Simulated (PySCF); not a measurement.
**CH₆Cl₂Ga₂: core binding energies at several levels of theory**

How much do the core binding energies of CH₆Cl₂Ga₂ (`[CH3][GaH-]1[Cl+][GaH2-][Cl+]1`) depend on the level of theory, and what does each level cost?

The runs use PySCF 2.14.0, with density-fitted response routines of our own; the level of theory stands in each step. All values are computed, except where a source is named. Atoms count from 0, in the outputs and in this text.

**1. The starting structure**

11 atoms, charge 0, multiplicity 1; geometry from: GFN2-xTB. The atoms were then displaced at random by about 0.01 Å, so the start is not that level's minimum.

Bonds of the start (Å): C0–Ga1 2.01, Ga1–Cl2 2.32, Cl2–Ga3 2.29, Ga3–Cl4 2.29, Cl4–Ga1 2.34, C0–H5 1.09, C0–H6 1.11, C0–H7 1.07, Ga1–H8 1.57, Ga3–H9 1.55, Ga3–H10 1.51.

**2. Relaxing the molecule at PBE0-D3(BJ)/def2-SVP**

Job settings and geometry (Å):

```
{"job": {"xc": "PBE0", "basis": "def2-SVP", "d3": "d3bj", "grid": 1, "shake": 0.01, "kind": "geom"}, "charge": 0, "multiplicity": 1}
C     -2.102940    -0.438950    -0.095680
Ga    -0.638380     0.938020    -0.074940
Cl     0.950590     0.326620     1.502170
Ga     2.456030    -0.333610    -0.094980
Cl     0.960430     0.358020    -1.683540
H     -2.190600    -0.880110    -1.088200
H     -3.092260     0.010080     0.133450
H     -1.897120    -1.193020     0.628960
H     -0.576070     2.503550    -0.024790
H      2.500480    -1.884650    -0.109850
H      3.667950     0.568220    -0.068330
```

Run with:

```
$ OMP_NUM_THREADS=1 python probes_run.py task.json out
```

One launch serves the whole session: the jobs run in the order shown.

Standard output:

```text
step   0  E = -4810.28722026  max force = 0.033413
step   1  E = -4810.29358117  max force = 0.009759
step   2  E = -4810.29430457  max force = 0.002125
step   3  E = -4810.29434423  max force = 0.001235
step   4  E = -4810.29437764  max force = 0.000540
step   5  E = -4810.29438938  max force = 0.000407
optimisation converged
```

Wall time 71 s (1 thread of Arm Neoverse V2, shared host); peak memory 0.64 GiB.

Relaxation path:

| step | energy from step 0 (eV) | largest force component (eV/Å) |
| --- | --- | --- |
| 0 | 0.0000 | 1.7182 |
| 1 | -0.1731 | 0.5018 |
| 2 | -0.1928 | 0.1093 |
| 3 | -0.1939 | 0.0635 |
| 4 | -0.1948 | 0.0278 |
| 5 | -0.1951 | 0.0209 |

Close pairs (by a distance rule), those that changed most:

| bond | before (Å) | after (Å) | change (Å) |
| --- | --- | --- | --- |
| Ga3–Cl4 | 2.289 | 2.368 | +0.079 |
| Ga1–Cl2 | 2.321 | 2.396 | +0.075 |
| Cl2–Ga3 | 2.292 | 2.365 | +0.073 |
| C0–Ga1 | 2.010 | 1.952 | -0.058 |
| Ga1–Cl4 | 2.341 | 2.392 | +0.051 |
| Ga3–H10 | 1.511 | 1.555 | +0.044 |
| C0–H7 | 1.066 | 1.100 | +0.034 |
| Ga1–H8 | 1.568 | 1.556 | -0.012 |

The next job starts from the end point, and lists it.

| at the end point | value |
| --- | --- |
| point group (found at 0.08 Å tolerance) | C1 |
| rotational constants (GHz, main isotopes) | 2.081, 0.902, 0.713 |
| dipole moment (D) | 0.99 |

**3. Core-electron binding energies: SCAN, X2C**

Job settings and geometry (Å):

```
{"job": {"kind": "xps"}, "charge": 0, "multiplicity": 1}
C     -2.095460    -0.260527    -0.052991
Ga    -0.592524     0.984599    -0.099183
Cl     0.964453     0.235761     1.560315
Ga     2.442926    -0.541630    -0.113366
Cl     0.915446     0.180944    -1.772339
H     -2.246253    -0.704200    -1.048361
H     -3.022747     0.247839     0.249951
H     -1.883464    -1.069196     0.661343
H     -0.437454     2.532464    -0.120971
H      2.357727    -2.094605    -0.087942
H      3.634790     0.456441    -0.152061
```

With the program's defaults for keys left out, this is: delta-SCF UKS SCAN, pcX-2 on the ionised atom, pcseg-1 elsewhere, spin-free X2C.

Standard output:

```text
ground state, core basis on atom 0 (C), 165 functions
  cycle   1  E = -4844.14862326  |g| = 5.27e-01
  cycle   2  E = -4844.08430655  |g| = 6.95e-01
  cycle   3  E = -4844.22040080  |g| = 7.70e-02
  cycle   4  E = -4844.22207741  |g| = 2.53e-02
  cycle   5  E = -4844.22224323  |g| = 8.29e-03
  cycle   6  E = -4844.22226703  |g| = 2.47e-03
  cycle   7  E = -4844.22226807  |g| = 4.77e-04
  E(ground) = -4844.74814654 Eh
hole in C 1s of atom 0
  cycle   1  E = -4832.97760865  |g| = 1.50e+00
  cycle   2  E = -4832.34980744  |g| = 1.77e+00
  cycle   3  E = -4833.51412668  |g| = 3.12e-01
  cycle   4  E = -4833.55041892  |g| = 1.06e-01
  cycle   5  E = -4833.55639405  |g| = 4.01e-02
  cycle   6  E = -4833.55732098  |g| = 7.00e-03
  cycle   7  E = -4833.55735077  |g| = 3.31e-03
  cycle   8  E = -4833.55735987  |g| = 8.87e-04
  cycle   9  E = -4833.55736133  |g| = 4.74e-04
  E(ion) = -4834.08157071 Eh   <S^2> = 0.7678   hole on atom = 1.000   binding energy = 290.252 eV
ground state, core basis on atom 2 (Cl), 176 functions
  cycle   1  E = -4844.40770436  |g| = 4.85e-01
  cycle   2  E = -4844.40784116  |g| = 4.36e-02
  cycle   3  E = -4844.40778065  |g| = 3.52e-02
  cycle   4  E = -4844.40803207  |g| = 8.43e-03
  cycle   5  E = -4844.40805216  |g| = 1.82e-03
  cycle   6  E = -4844.40804903  |g| = 2.70e-04
  E(ground) = -4844.91654512 Eh
hole in Cl 1s of atom 2
  cycle   1  E = -4739.19700661  |g| = 5.47e+00
  cycle   2  E = -4739.72325207  |g| = 2.14e+00
  cycle   3  E = -4740.19723401  |g| = 7.22e-01
  cycle   4  E = -4740.41898200  |g| = 2.55e-01
  cycle   5  E = -4740.45328356  |g| = 1.02e-01
  cycle   6  E = -4740.45943246  |g| = 2.43e-02
  cycle   7  E = -4740.45971085  |g| = 7.12e-03
  cycle   8  E = -4740.45973132  |g| = 3.96e-03
  cycle   9  E = -4740.45974113  |g| = 6.75e-04
  cycle  10  E = -4740.45974240  |g| = 1.02e-04
  E(ion) = -4740.97687533 Eh   <S^2> = 0.7520   hole on atom = 1.000   binding energy = 2828.342 eV
hole in Cl 2p of atom 2
  cycle   1  E = -4836.33699655  |g| = 1.71e+00
  cycle   2  E = -4836.35886601  |g| = 1.25e+00
  cycle   3  E = -4836.78071999  |g| = 2.31e-01
  cycle   4  E = -4836.80458946  |g| = 1.39e-01
  cycle   5  E = -4836.81667013  |g| = 3.39e-02
  cycle   6  E = -4836.81736539  |g| = 6.90e-03
  cycle   7  E = -4836.81739301  |g| = 3.34e-03
  cycle   8  E = -4836.81740074  |g| = 7.16e-04
  cycle   9  E = -4836.81740132  |g| = 2.47e-04
  E(ion) = -4837.33624110 Eh   <S^2> = 0.7517   hole on atom = 1.001   binding energy = 206.271 eV
  2p3/2 = 205.735 eV   2p1/2 = 207.389 eV
```

Run time: 18 s. Hardware: 1 thread of Arm Neoverse V2, shared host; peak memory 0.59 GiB.

Binding energies by hole, beside the orbital energy of the ground state; the difference holds orbital relaxation and, for a density functional, its self-interaction error:

| hole | stands for | environment | ΔSCF (eV; 2p as the shell's mean) | −ε (eV) | ⟨S²⟩ |
| --- | --- | --- | --- | --- | --- |
| C1s on C0 | C0 | methyl carbon bonded to Ga | 290.25 | 273.6 | 0.768 |
| Cl1s on Cl2 | Cl2, Cl4 | chlorine bonded to 2 Ga, in a 4-membered ring | 2828.34 | 2763.9 | 0.752 |
| Cl2p on Cl2 | Cl2, Cl4 | chlorine bonded to 2 Ga, in a 4-membered ring | 206.29 | 193.7 | 0.752 |

Each hole run stands for the others of its class of like atoms.

With the spin-orbit splitting: Cl2 2p3/2 205.74, 2p1/2 207.39 eV. The table gives each 2p level as the mean over the whole 2p shell (two parts 2p3/2, one part 2p1/2), which differs a little from the single hole in the log.

**4. Core holes by ΔSCF: B3LYP, X2C**

The job, as its differences from that of step 3:

```diff
@@ -1,2 +1,2 @@
-{"job": {"kind": "xps"}, "charge": 0, "multiplicity": 1}
+{"job": {"kind": "xps", "xc": "B3LYP"}, "charge": 0, "multiplicity": 1}
 C     -2.095460    -0.260527    -0.052991
```

With the program's defaults for keys left out, this is: delta-SCF UKS B3LYP, pcX-2 on the ionised atom, pcseg-1 elsewhere, spin-free X2C.

Standard output:

```text
ground state, core basis on atom 0 (C), 165 functions
  cycle   1  E = -4844.36890671  |g| = 5.00e-01
  cycle   2  E = -4844.33528011  |g| = 6.02e-01
  cycle   3  E = -4844.43820496  |g| = 4.65e-02
  cycle   4  E = -4844.43876613  |g| = 2.01e-02
  cycle   5  E = -4844.43887562  |g| = 4.20e-03
  cycle   6  E = -4844.43888554  |g| = 5.35e-04
  cycle   7  E = -4844.43888606  |g| = 1.54e-04
  E(ground) = -4844.44602079 Eh
hole in C 1s of atom 0
  cycle   1  E = -4833.19802275  |g| = 1.51e+00
  cycle   2  E = -4832.69973440  |g| = 1.72e+00
  cycle   3  E = -4833.74305148  |g| = 2.49e-01
  cycle   4  E = -4833.76757782  |g| = 6.11e-02
  cycle   5  E = -4833.76959939  |g| = 2.10e-02
  cycle   6  E = -4833.76987640  |g| = 3.05e-03
  cycle   7  E = -4833.76988430  |g| = 1.23e-03
  cycle   8  E = -4833.76988594  |g| = 5.19e-04
  cycle   9  E = -4833.76988714  |g| = 1.46e-04
  E(ion) = -4833.77707588 Eh   <S^2> = 0.7604   hole on atom = 1.000   binding energy = 290.317 eV
ground state, core basis on atom 2 (Cl), 176 functions
  cycle   1  E = -4844.62239695  |g| = 2.62e-01
  cycle   2  E = -4844.62251988  |g| = 3.78e-02
  cycle   3  E = -4844.62253271  |g| = 2.42e-02
  cycle   4  E = -4844.62262985  |g| = 6.12e-03
  cycle   5  E = -4844.62263925  |g| = 1.16e-03
  cycle   6  E = -4844.62264198  |g| = 1.03e-04
  E(ground) = -4844.62981441 Eh
hole in Cl 1s of atom 2
  cycle   1  E = -4739.50731258  |g| = 5.52e+00
  cycle   2  E = -4740.11692624  |g| = 2.10e+00
  cycle   3  E = -4740.62375300  |g| = 6.03e-01
  cycle   4  E = -4740.75283658  |g| = 1.92e-01
  cycle   5  E = -4740.77142170  |g| = 6.34e-02
  cycle   6  E = -4740.77376632  |g| = 6.05e-03
  cycle   7  E = -4740.77377905  |g| = 3.07e-03
  cycle   8  E = -4740.77378634  |g| = 4.31e-04
  E(ion) = -4740.78084960 Eh   <S^2> = 0.7512   hole on atom = 1.000   binding energy = 2825.874 eV
hole in Cl 2p of atom 2
  cycle   1  E = -4836.57813899  |g| = 1.67e+00
  cycle   2  E = -4836.68196984  |g| = 1.19e+00
  cycle   3  E = -4837.04237336  |g| = 1.50e-01
  cycle   4  E = -4837.05101507  |g| = 9.60e-02
  cycle   5  E = -4837.05668280  |g| = 1.81e-02
  cycle   6  E = -4837.05686567  |g| = 2.51e-03
  cycle   7  E = -4837.05686803  |g| = 8.31e-04
  cycle   8  E = -4837.05686848  |g| = 2.62e-04
  E(ion) = -4837.06399532 Eh   <S^2> = 0.7515   hole on atom = 1.001   binding energy = 205.876 eV
  2p3/2 = 205.384 eV   2p1/2 = 207.032 eV
```

Run time: 39 s. Hardware: 1 thread of Arm Neoverse V2, shared host; peak memory 0.8 GiB.

Binding energies by hole, beside the orbital energy of the ground state; the difference holds orbital relaxation and, for a density functional, its self-interaction error:

| hole | stands for | environment | ΔSCF (eV; 2p as the shell's mean) | −ε (eV) | ⟨S²⟩ |
| --- | --- | --- | --- | --- | --- |
| C1s on C0 | C0 | methyl carbon bonded to Ga | 290.32 | 277.0 | 0.760 |
| Cl1s on Cl2 | Cl2, Cl4 | chlorine bonded to 2 Ga, in a 4-membered ring | 2825.87 | 2772.2 | 0.751 |
| Cl2p on Cl2 | Cl2, Cl4 | chlorine bonded to 2 Ga, in a 4-membered ring | 205.93 | 196.4 | 0.751 |

Each hole run stands for the others of its class of like atoms.

With the spin-orbit splitting: Cl2 2p3/2 205.38, 2p1/2 207.03 eV. The table gives each 2p level as the mean over the whole 2p shell (two parts 2p3/2, one part 2p1/2), which differs a little from the single hole in the log.

**5. Core-electron binding energies: PBE0, X2C**

The job, as its differences from that of step 4:

```diff
@@ -1,2 +1,2 @@
-{"job": {"kind": "xps", "xc": "B3LYP"}, "charge": 0, "multiplicity": 1}
+{"job": {"kind": "xps", "xc": "PBE0"}, "charge": 0, "multiplicity": 1}
 C     -2.095460    -0.260527    -0.052991
```

With the program's defaults for keys left out, this is: delta-SCF UKS PBE0, pcX-2 on the ionised atom, pcseg-1 elsewhere, spin-free X2C.

Standard output:

```text
ground state, core basis on atom 0 (C), 165 functions
  cycle   1  E = -4843.36681720  |g| = 4.45e-01
  cycle   2  E = -4843.35549209  |g| = 4.87e-01
  cycle   3  E = -4843.42248442  |g| = 3.54e-02
  cycle   4  E = -4843.42278955  |g| = 1.64e-02
  cycle   5  E = -4843.42286351  |g| = 3.11e-03
  cycle   6  E = -4843.42286625  |g| = 3.56e-04
  E(ground) = -4843.43001514 Eh
hole in C 1s of atom 0
  cycle   1  E = -4832.20236794  |g| = 1.51e+00
  cycle   2  E = -4831.85238155  |g| = 1.59e+00
  cycle   3  E = -4832.74990379  |g| = 2.34e-01
  cycle   4  E = -4832.77224333  |g| = 4.77e-02
  cycle   5  E = -4832.77345517  |g| = 1.66e-02
  cycle   6  E = -4832.77363519  |g| = 2.86e-03
  cycle   7  E = -4832.77364398  |g| = 1.25e-03
  cycle   8  E = -4832.77364415  |g| = 5.30e-04
  cycle   9  E = -4832.77364577  |g| = 1.25e-04
  E(ion) = -4832.78082457 Eh   <S^2> = 0.7637   hole on atom = 1.000   binding energy = 289.779 eV
ground state, core basis on atom 2 (Cl), 176 functions
  cycle   1  E = -4843.60780952  |g| = 3.23e-01
  cycle   2  E = -4843.60790349  |g| = 3.23e-02
  cycle   3  E = -4843.60788997  |g| = 2.53e-02
  cycle   4  E = -4843.60802797  |g| = 5.28e-03
  cycle   5  E = -4843.60803544  |g| = 8.91e-04
  cycle   6  E = -4843.60803633  |g| = 7.53e-05
  E(ground) = -4843.61503305 Eh
hole in Cl 1s of atom 2
  cycle   1  E = -4738.51218189  |g| = 5.51e+00
  cycle   2  E = -4739.21242815  |g| = 1.98e+00
  cycle   3  E = -4739.67322773  |g| = 5.13e-01
  cycle   4  E = -4739.76589453  |g| = 1.58e-01
  cycle   5  E = -4739.77876034  |g| = 4.74e-02
  cycle   6  E = -4739.78005496  |g| = 4.19e-03
  cycle   7  E = -4739.78006369  |g| = 1.97e-03
  cycle   8  E = -4739.78006464  |g| = 3.37e-04
  E(ion) = -4739.78699427 Eh   <S^2> = 0.7512   hole on atom = 1.000   binding energy = 2825.305 eV
hole in Cl 2p of atom 2
  cycle   1  E = -4835.56792357  |g| = 1.67e+00
  cycle   2  E = -4835.72901320  |g| = 1.11e+00
  cycle   3  E = -4836.03692312  |g| = 1.27e-01
  cycle   4  E = -4836.04337550  |g| = 8.03e-02
  cycle   5  E = -4836.04735611  |g| = 1.37e-02
  cycle   6  E = -4836.04745899  |g| = 1.69e-03
  cycle   7  E = -4836.04745836  |g| = 7.64e-04
  cycle   8  E = -4836.04745941  |g| = 1.85e-04
  E(ion) = -4836.05443560 Eh   <S^2> = 0.7517   hole on atom = 1.001   binding energy = 205.734 eV
  2p3/2 = 205.242 eV   2p1/2 = 206.887 eV
```

It took 38 s on 1 thread of Arm Neoverse V2, shared host; peak memory 0.8 GiB.

The holes in one table. −ε is the ground-state orbital energy:

| hole | stands for | environment | ΔSCF (eV; 2p as the shell's mean) | −ε (eV) | ⟨S²⟩ |
| --- | --- | --- | --- | --- | --- |
| C1s on C0 | C0 | methyl carbon bonded to Ga | 289.78 | 278.3 | 0.764 |
| Cl1s on Cl2 | Cl2, Cl4 | chlorine bonded to 2 Ga, in a 4-membered ring | 2825.30 | 2777.3 | 0.751 |
| Cl2p on Cl2 | Cl2, Cl4 | chlorine bonded to 2 Ga, in a 4-membered ring | 205.79 | 197.7 | 0.752 |

Each hole run stands for the others of its class of like atoms.

With the spin-orbit splitting: Cl2 2p3/2 205.24, 2p1/2 206.89 eV. The table gives each 2p level as the mean over the whole 2p shell (two parts 2p3/2, one part 2p1/2), which differs a little from the single hole in the log.

**6. Core holes by ΔSCF: PBE, X2C**

The job, as its differences from that of step 5:

```diff
@@ -1,2 +1,2 @@
-{"job": {"kind": "xps", "xc": "PBE0"}, "charge": 0, "multiplicity": 1}
+{"job": {"kind": "xps", "xc": "PBE"}, "charge": 0, "multiplicity": 1}
 C     -2.095460    -0.260527    -0.052991
```

Level: delta-SCF UKS PBE, pcX-2 on the ionised atom, pcseg-1 elsewhere, spin-free X2C.

Standard output:

```text
ground state, core basis on atom 0 (C), 165 functions
  cycle   1  E = -4843.18473989  |g| = 6.04e-01
  cycle   2  E = -4843.04101276  |g| = 9.03e-01
  cycle   3  E = -4843.28000099  |g| = 1.02e-01
  cycle   4  E = -4843.28318352  |g| = 3.26e-02
  cycle   5  E = -4843.28346809  |g| = 1.19e-02
  cycle   6  E = -4843.28351760  |g| = 1.51e-03
  cycle   7  E = -4843.28351355  |g| = 5.19e-04
  cycle   8  E = -4843.28351408  |g| = 1.31e-04
  E(ground) = -4843.29302707 Eh
hole in C 1s of atom 0
  cycle   1  E = -4832.07433397  |g| = 1.52e+00
  cycle   2  E = -4831.02445296  |g| = 2.04e+00
  cycle   3  E = -4832.58778284  |g| = 3.44e-01
  cycle   4  E = -4832.62852487  |g| = 1.72e-01
  cycle   5  E = -4832.64601687  |g| = 5.27e-02
  cycle   6  E = -4832.64770569  |g| = 8.25e-03
  cycle   7  E = -4832.64775362  |g| = 2.65e-03
  cycle   8  E = -4832.64775907  |g| = 6.76e-04
  cycle   9  E = -4832.64776170  |g| = 3.14e-04
  E(ion) = -4832.65732084 Eh   <S^2> = 0.7611   hole on atom = 1.000   binding energy = 289.412 eV
ground state, core basis on atom 2 (Cl), 176 functions
  cycle   1  E = -4843.46989773  |g| = 4.12e-01
  cycle   2  E = -4843.46995464  |g| = 4.78e-02
  cycle   3  E = -4843.46971815  |g| = 4.63e-02
  cycle   4  E = -4843.47015851  |g| = 1.28e-02
  cycle   5  E = -4843.47020531  |g| = 3.15e-03
  cycle   6  E = -4843.47021042  |g| = 3.20e-04
  E(ground) = -4843.47955614 Eh
hole in Cl 1s of atom 2
  cycle   1  E = -4738.42008182  |g| = 5.56e+00
  cycle   2  E = -4738.69179516  |g| = 2.40e+00
  cycle   3  E = -4739.22830556  |g| = 9.71e-01
  cycle   4  E = -4739.62383459  |g| = 3.48e-01
  cycle   5  E = -4739.68059211  |g| = 1.65e-01
  cycle   6  E = -4739.69760750  |g| = 2.14e-02
  cycle   7  E = -4739.69781167  |g| = 1.09e-02
  cycle   8  E = -4739.69788986  |g| = 1.91e-03
  cycle   9  E = -4739.69788774  |g| = 3.56e-04
  E(ion) = -4739.70712527 Eh   <S^2> = 0.7509   hole on atom = 1.000   binding energy = 2823.792 eV
hole in Cl 2p of atom 2
  cycle   1  E = -4835.44470420  |g| = 1.68e+00
  cycle   2  E = -4835.30197022  |g| = 1.42e+00
  cycle   3  E = -4835.87167059  |g| = 2.81e-01
  cycle   4  E = -4835.90659169  |g| = 1.81e-01
  cycle   5  E = -4835.92627757  |g| = 4.88e-02
  cycle   6  E = -4835.92781643  |g| = 7.46e-03
  cycle   7  E = -4835.92784800  |g| = 2.23e-03
  cycle   8  E = -4835.92784909  |g| = 9.33e-04
  cycle   9  E = -4835.92784881  |g| = 2.57e-04
  E(ion) = -4835.93715077 Eh   <S^2> = 0.7510   hole on atom = 1.001   binding energy = 205.239 eV
  2p3/2 = 204.760 eV   2p1/2 = 206.418 eV
```

It took 13 s on 1 thread of Arm Neoverse V2, shared host; peak memory 0.59 GiB.

Binding energies by hole, beside the orbital energy of the ground state; the difference holds orbital relaxation and, for a density functional, its self-interaction error:

| hole | stands for | environment | ΔSCF (eV; 2p as the shell's mean) | −ε (eV) | ⟨S²⟩ |
| --- | --- | --- | --- | --- | --- |
| C1s on C0 | C0 | methyl carbon bonded to Ga | 289.41 | 269.1 | 0.761 |
| Cl1s on Cl2 | Cl2, Cl4 | chlorine bonded to 2 Ga, in a 4-membered ring | 2823.79 | 2748.6 | 0.751 |
| Cl2p on Cl2 | Cl2, Cl4 | chlorine bonded to 2 Ga, in a 4-membered ring | 205.31 | 190.4 | 0.751 |

Each hole run stands for the others of its class of like atoms.

With the spin-orbit splitting: Cl2 2p3/2 204.76, 2p1/2 206.42 eV. The table gives each 2p level as the mean over the whole 2p shell (two parts 2p3/2, one part 2p1/2), which differs a little from the single hole in the log.

**7. Core holes by ΔSCF: HF, X2C**

The job, as its differences from that of step 6:

```diff
@@ -1,2 +1,2 @@
-{"job": {"kind": "xps", "xc": "PBE"}, "charge": 0, "multiplicity": 1}
+{"job": {"kind": "xps", "xc": "HF"}, "charge": 0, "multiplicity": 1}
 C     -2.095460    -0.260527    -0.052991
```

Method: delta-SCF UKS HF, pcX-2 on the ionised atom, pcseg-1 elsewhere, spin-free X2C.

Standard output:

```text
ground state, core basis on atom 0 (C), 165 functions
  cycle   1  E = -4839.16778288  |g| = 3.58e-01
  cycle   2  E = -4839.21746105  |g| = 1.19e-01
  cycle   3  E = -4839.22256817  |g| = 3.31e-02
  cycle   4  E = -4839.22312971  |g| = 3.65e-03
  cycle   5  E = -4839.22313852  |g| = 1.23e-03
  cycle   6  E = -4839.22313926  |g| = 3.50e-04
  E(ground) = -4839.22313926 Eh
hole in C 1s of atom 0
  cycle   1  E = -4827.99558205  |g| = 1.49e+00
  cycle   2  E = -4828.35611073  |g| = 7.82e-01
  cycle   3  E = -4828.55833229  |g| = 9.70e-02
  cycle   4  E = -4828.56248919  |g| = 2.03e-02
  cycle   5  E = -4828.56312905  |g| = 1.20e-02
  cycle   6  E = -4828.56347340  |g| = 4.63e-03
  cycle   7  E = -4828.56352494  |g| = 1.56e-03
  cycle   8  E = -4828.56353010  |g| = 3.94e-04
  E(ion) = -4828.56353010 Eh   <S^2> = 0.7864   hole on atom = 1.000   binding energy = 290.063 eV
ground state, core basis on atom 2 (Cl), 176 functions
  cycle   1  E = -4839.40629396  |g| = 1.15e-01
  cycle   2  E = -4839.40651508  |g| = 9.92e-03
  cycle   3  E = -4839.40652819  |g| = 3.05e-03
  cycle   4  E = -4839.40653056  |g| = 7.68e-04
  cycle   5  E = -4839.40653084  |g| = 2.33e-04
  E(ground) = -4839.40653084 Eh
hole in Cl 1s of atom 2
  cycle   1  E = -4734.19098325  |g| = 5.42e+00
  cycle   2  E = -4735.30248541  |g| = 1.16e+00
  cycle   3  E = -4735.42409903  |g| = 1.06e-01
  cycle   4  E = -4735.42624460  |g| = 1.37e-02
  cycle   5  E = -4735.42632229  |g| = 3.50e-03
  cycle   6  E = -4735.42633203  |g| = 1.28e-03
  cycle   7  E = -4735.42633368  |g| = 3.76e-04
  E(ion) = -4735.42633368 Eh   <S^2> = 0.7526   hole on atom = 1.000   binding energy = 2829.445 eV
hole in Cl 2p of atom 2
  cycle   1  E = -4831.37245201  |g| = 1.64e+00
  cycle   2  E = -4831.78646681  |g| = 5.72e-01
  cycle   3  E = -4831.83825457  |g| = 2.85e-02
  cycle   4  E = -4831.83867485  |g| = 8.93e-03
  cycle   5  E = -4831.83873285  |g| = 3.46e-03
  cycle   6  E = -4831.83874470  |g| = 1.06e-03
  cycle   7  E = -4831.83874595  |g| = 2.43e-04
  E(ion) = -4831.83874595 Eh   <S^2> = 0.7555   hole on atom = 1.001   binding energy = 205.930 eV
  2p3/2 = 205.403 eV   2p1/2 = 207.009 eV
```

It took 27 s on 1 thread of Arm Neoverse V2, shared host; peak memory 0.65 GiB.

The holes in one table. −ε is the ground-state orbital energy:

| hole | stands for | environment | ΔSCF (eV; 2p as the shell's mean) | −ε (eV) | ⟨S²⟩ |
| --- | --- | --- | --- | --- | --- |
| C1s on C0 | C0 | methyl carbon bonded to Ga | 290.06 | 305.5 | 0.786 |
| Cl1s on Cl2 | Cl2, Cl4 | chlorine bonded to 2 Ga, in a 4-membered ring | 2829.45 | 2863.1 | 0.753 |
| Cl2p on Cl2 | Cl2, Cl4 | chlorine bonded to 2 Ga, in a 4-membered ring | 205.94 | 218.6 | 0.756 |

Each hole run stands for the others of its class of like atoms.

With the spin-orbit splitting: Cl2 2p3/2 205.40, 2p1/2 207.01 eV. The table gives each 2p level as the mean over the whole 2p shell (two parts 2p3/2, one part 2p1/2), which differs a little from the single hole in the log.

(Continued in part 2 of 2.)
